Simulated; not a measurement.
# SnCl2: the cost of one run

Program: an electronic-structure code. Level of theory: DFT PBE, scalar-relativistic, plane waves, PAW. These are calculated values, not measurements.

## (1) Starting point

It takes space group P-42_1m (No. 113, tetragonal). Conventional cell: a = 6.416 Å, b = 6.416 Å, c = 5.024 Å, α = 90.00°, β = 90.00°, γ = 90.00°. Sn (site symmetry -4) is surrounded by 4 Cl at 2.50 Å. Cl (site symmetry m) is surrounded by 2 Sn at 2.50 Å.

Coordinates:

```
Sn Cl
1.0
     6.41558    0.00000    0.00000
     0.00000    6.41558    0.00000
     0.00000    0.00000    5.02399
Sn Cl
2 4
Direct
  0.00000 0.00000 0.50000
  0.50000 0.50000 0.50000
  0.24257 0.74257 0.29265
  0.75743 0.25743 0.29265
  0.74257 0.75743 0.70735
  0.25743 0.24257 0.70735
```

Recipe of the guess: random cell by space group and Wyckoff sites (P-42_1m, No. 113). Its size is a rough estimate.

## (2) The guess as it stands, on a coarse mesh

Contents of input.yaml:

```yaml
crystal:
  lattice:
    - [6.41558143, 0.0, 0.0]
    - [0.0, 6.41558143, 0.0]
    - [0.0, 0.0, 5.0239893]
  atoms:
    - { symbol: Sn, position: [0.0, 0.0, 0.5] }
    - { symbol: Sn, position: [0.5, 0.5, 0.5] }
    - { symbol: Cl, position: [0.2425706, 0.7425706, 0.29265219] }
    - { symbol: Cl, position: [0.7574294, 0.2574294, 0.29265219] }
    - { symbol: Cl, position: [0.7425706, 0.7574294, 0.70734781] }
    - { symbol: Cl, position: [0.2574294, 0.2425706, 0.70734781] }
basis:
  ecutwfc: 420
kpoints:
  mp_grid: { grid: [4, 4, 4] }
hamiltonian:
  xc: pbe
scf:
  occupations: { method: gaussian, width: 0.1 }
  lower_state_search: "off"
output:
  forces: true
  stress: true
  eigenvalues: true
```

Started as:

```console
$ dft run input.yaml --threads 1 --pin off --max-ram 2560MiB --backend cpu --events-out ev --progress --plain --runs-dir out
```

**Question.** How long does this run take on 1 thread of Intel Xeon Platinum 8488C (Sapphire Rapids), shared host, and how much memory does it need?

About 6.7 s, with a peak of 0.48 GiB.
